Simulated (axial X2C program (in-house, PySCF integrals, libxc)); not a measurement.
**A two-component session on FlCl⁻: properties at the nuclei**

Wanted for FlCl⁻: properties at the nuclei, at the two-component level.

Method: two-component X2C with atomic mean-field terms, Fl dyall-acv3z, Cl dyall-av3z; program: an in-house X2C program for linear molecules on PySCF integrals.

All values are calculated.

### 1 The job

task.json

```json
{"zs": [114, 17], "q": -1, "bas": ["dyall-acv3z", "dyall-av3z"], "r0": 2.42, "levels": ["PBE0", "HF", "B3LYP", "BP86", "TPSSh"], "nst": 3}
```

Keys: zs atomic numbers; q charge; bas basis sets; r0 starting distance in Å; levels methods (HF also brings MP2); nst determinants followed.

On the command line:

```bash
python soeom_b.py task.json out
```

Nuclei are Gaussian, cores are contracted, and the Gaunt term is on.

### 2 Expectation values, lowest determinant

R = 3.273 Å. State: Ω = 0 (closed shell).

Output of the PBE0 run:

```text
two-component X2C + atomic mean field  PBE0
basis functions 260  fitting functions 1290  grid points 5085
iter        total energy     max residual
   1     -50102.286639431     1.80e-05
   2     -50102.286639435     1.80e-05
   3     -50102.286639449     3.52e-06
   4     -50102.286639450     7.30e-07
converged
one-electron -67764.95105966  Coulomb 18194.81849562  exact exchange -190.26956431  xc functional -588.55329062  nuclear repulsion 313.33499382  atomic mean-field constant -66.66621429
```

The highest occupied spinor is 48% Fl p, 47% Cl p, 2% Fl d.

```csv
level,qzz Fl (a.u.),qzz Cl (a.u.)
PBE0,8.85,0.23
HF,10.57,0.03
B3LYP,8.70,0.23
BP86,8.27,0.32
TPSSh,8.77,0.27
```

Eeff is the effective electric field on the electron dipole moment in this Ω state and Ws the scalar–pseudoscalar constant (defined with the proton number Z and per Ω); A∥ is the parallel hyperfine constant, which follows by multiplying with the nuclear g factor gI = μI/(I μN); qzz is the electric field gradient, eQq0 = 234.96 MHz × Q/barn × qzz. The operators were transformed with the bare-nucleus X2C matrices.

### 3 Expectation values, a higher determinant

R = 3.273 Å. State: Ω = 1 (excess of +ω over −ω: ω = -1/2, ω = 3/2), 2.49 eV above the lowest in the PBE0 search for states (made at or near this distance, with looser thresholds).

Output of the PBE0 run:

```text
two-component X2C + atomic mean field  PBE0
basis functions 260  fitting functions 1290  grid points 5085
iter        total energy     max residual
   1     -50102.195126250     5.96e-06
   2     -50102.195126248     1.25e-05
   3     -50102.195126254     1.57e-06
   4     -50102.195126254     1.31e-06
converged
one-electron -67757.01459835  Coulomb 18186.85481063  exact exchange -190.23710135  xc functional -588.46701671  nuclear repulsion 313.33499382  atomic mean-field constant -66.66621429
```

The highest occupied spinor is 93% Fl p, 3% Fl d, 2% Cl p.

```csv
level,Eeff magnitude (GV/cm),Ws magnitude Fl (kHz),A∥/gI Fl (MHz),qzz Fl (a.u.),A∥/gI Cl (MHz),qzz Cl (a.u.)
PBE0,440,1150,-26700,7.16,-49.4,1.52
HF,595,1560,-41100,12.39,-32.8,0.63
B3LYP,436,1140,-24200,5.82,-53.1,1.57
BP86,356,928,-22000,6.21,-50.2,1.63
TPSSh,395,1030,-25000,7.42,-55.6,1.59
```

### 4 Results

| quantity | value |
| --- | --- |
| lowest determinant | Ω = 0 (closed shell) |
| qzz Fl (a.u.), PBE0 | 8.85 |
| qzz Cl (a.u.), PBE0 | 0.23 |
| higher determinant | Ω = 1 (excess of +ω over −ω: ω = -1/2, ω = 3/2) |
| Eeff magnitude (GV/cm), PBE0, higher determinant | 440 |
| Ws magnitude Fl (kHz), PBE0, higher determinant | 1150 |
| A∥/gI Fl (MHz), PBE0, higher determinant | -26700 |
| qzz Fl (a.u.), PBE0, higher determinant | 7.16 |

What this shows: The expectation values come from single determinants, which for open shells can mix terms of unlike spin or miss the lowest Ω, so a determinant need not be a state. Eeff is the effective electric field on the electron dipole moment in this Ω state and Ws the scalar–pseudoscalar constant (defined with the proton number Z and per Ω); A∥ is the parallel hyperfine constant, which follows by multiplying with the nuclear g factor gI = μI/(I μN); qzz is the electric field gradient, eQq0 = 234.96 MHz × Q/barn × qzz. The operators were transformed with the bare-nucleus X2C matrices.

Of two timed runs behind this (inputs of 2 atoms), the shorter needed 7.1 s of wall time and the longer 13 s, on one thread of Arm Neoverse N1. The hosts were shared with other jobs.
